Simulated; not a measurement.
# FePt3: a trial structure relaxed, part 2 of 2

Where does this trial cell of FePt3 go when cell and atoms are let free?

DFT PBE, scalar-relativistic, plane waves, PAW.

### 4 Final relaxation

The end of the coarse run is made exact in the group found at a tolerance of 0.06 Å and reduced to its primitive cell.

The input, input.yaml:

```yaml
crystal:
  lattice:
    - [3.8966846592, 0.0, 0.0]
    - [-1.9483423296, 3.3746279054, 0.0]
    - [0.0, 0.0, 5.4669125735]
  atoms:
    - { symbol: Fe, position: [0.0, 0.0, 0.5], spin: 3.59 }
    - { symbol: Pt, position: [0.3333333333, 0.6666666667, 0.7400490913], spin: 0.35 }
    - { symbol: Pt, position: [0.0, 0.0, 0.0], spin: 0.35 }
    - { symbol: Pt, position: [0.3333333333, 0.6666666667, 0.2599509087], spin: 0.35 }
basis:
  ecutwfc: 420
kpoints:
  mp_grid: { grid: [12, 12, 8] }
hamiltonian:
  xc: pbe
scf:
  occupations: { method: gaussian, width: 0.1 }
output:
  forces: true
  stress: true
  eigenvalues: true
  populations: true
magnetization:
  spin_polarized: true
relax:
  adjacent_minimum: "off"
  f_tol: 0.01
  max_steps: 80
  cell: { stress_tol: 0.05 }
```

On the command line:

```sh
> dft run input.yaml --threads 4 --pin off --max-ram 8192MiB --backend cpu --events-out ev --progress --plain --runs-dir out
```

Log (excerpt; [...] marks lines left out):

```text
Warning: RAYON_NUM_THREADS=4 ignored (pool sized by the plan → 4); use --threads N
[...]
Pseudopotentials: kind: paw
Pseudopotential: Fe, paw, valence charge 16, recommended cutoff 420 eV (normal), Fe.paw
Pseudopotential: Pt, paw, valence charge 18, recommended cutoff 420 eV (normal), Pt.paw
Functional definition: PBE
[...]
Crystal: 4 atoms, lattice volume = 71.889 Å³
Basis set: ecut = 420 eV, 1447 PW (Γ), exchange–correlation on 54×54×80 points (8 copies of the dense FFT grid, shifted against one another)
Bands: 45, of which v1, the nominal top of the filled ones, is band 35 counted from 1 (34 counted from 0)
Symmetry: 12 space group operations
Space group: P-6m2 (ITA 187), of the structure as read, at distance tolerance 4.2e-5 Å
Magnetic group: BNS 187.209 (UNI 1439), of the structure as read, at distance tolerance 4.2e-5 Å
k-points: 95 of 1152 (time reversal used)
[...]
--- Band table (eV; the first three rows and the last of 190) ---
[...]
--- Relaxed structure (4 steps of the walk, 4 accepted, 1 SCFs on fresh bases) ---
  F+E_penalty+E_count = -42048.61553906 eV   max|allowed force component| = 5.555e-4 eV/Å   (the final SCF, on the basis selected at the relaxed cell)
  cell:  # Å, volume = 72.0281 Å³
    - [3.905254396456585, 3.850407595130304e-33, 0.0]
    - [-1.9526271982282926, 3.3820495155722683, 0.0]
    - [0.0, 0.0, 5.453468241802444]
  atoms:
    - { symbol: Fe, position: [-1.5407439555097887e-33, -2.7755575615628914e-17, 0.5] }
    - { symbol: Pt, position: [0.3333333333333333, 0.6666666666666666, 0.7405564449554587] }
    - { symbol: Pt, position: [-1.5407439555097887e-33, -2.7755575615628914e-17, 0.0] }
    - { symbol: Pt, position: [0.3333333333333333, 0.6666666666666666, 0.2594435550445411] }
--- Löwdin populations: 4 sites ---
  site symbol       q [e]    m [muB]
     0     Fe     15.4134     3.2755
     1     Pt     18.0204     0.4071
     2     Pt     17.9877     0.2516
     3     Pt     18.0204     0.4071
  spilling = 0.007972 (of n_electrons = 70.000000)
```

Run time: 1.9 min. Hardware: 4 threads of Intel Xeon Platinum 8488C (Sapphire Rapids), shared host; peak memory 0.77 GiB.

Step by step:

| step | energy from step 1 (eV/cell) | largest force component (eV/Å) | pressure (GPa) | volume (Å³) |
| --- | --- | --- | --- | --- |
| 1 | 0.0000 | 0.0166 | 0.14 | 71.89 |
| 2 | -0.0003 | 0.0148 | -0.05 | 72.03 |
| 3 | -0.0003 | 0.0107 | 0.08 | 72.00 |
| 4 | -0.0003 | 0.0006 | 0.00 | 72.03 |
| 5 | -0.0004 | 0.0006 | 0.00 | 72.03 |

Step 1 is the start. Step 5 repeats the geometry before it on a plane-wave basis chosen anew for that cell, so its energy need not be comparable with the rows above.

|  | before | after | change |
| --- | --- | --- | --- |
| a (Å) | 3.897 | 3.905 | +0.2 % |
| b (Å) | 3.897 | 3.905 | +0.2 % |
| c (Å) | 5.467 | 5.453 | -0.2 % |
| volume (Å³/atom) | 17.97 | 18.01 | +0.2 % |
| shortest distance (Å) | 2.605 | 2.609 | +0.2 % |
| space group (0.01 Å) | P-6m2 | P-6m2 | same |

Forces and stress were held to the start's 12 operations: a distortion of lower symmetry was not tested.

Site by site:

| atom | moment in the atom's sphere (μB) | Löwdin electrons |
| --- | --- | --- |
| Fe1 | 3.25 | 15.41 |
| Pt2 | 0.37 | 18.02 |
| Pt3 | 0.27 | 17.99 |
| Pt4 | 0.37 | 18.02 |

The Löwdin counts miss 0.56 of the 70 electrons, which the atomic orbitals do not span, so they are no charges.

### 5 Results

What follows sums up all 2 parts.

```
                              quantity                                                                       value
symmetry at the end (tolerance 0.05 Å)                                                 space group P-6m2 (No. 187)
                     conventional cell  a = 3.905 Å, b = 3.905 Å, c = 5.453 Å, α = 90.00°, β = 90.00°, γ = 120.00°
                                volume                                                               18.01 Å³/atom
              energy over the elements                                                               +0.23 eV/atom
                       gap on the mesh                                                                none (metal)
                          total moment                                                                4.28 μB/cell
```

**Reading.** The symmetry goes from space group P3m1 (No. 156) to space group P-6m2 (No. 187), at nearly the size of the first guess. With a positive formation energy it can't be a ground state. No finished test with a distortion of lower symmetry is shown, so the end may be a saddle point. The runs treat Pt without spin-orbit coupling. Other magnetic orders were not searched.
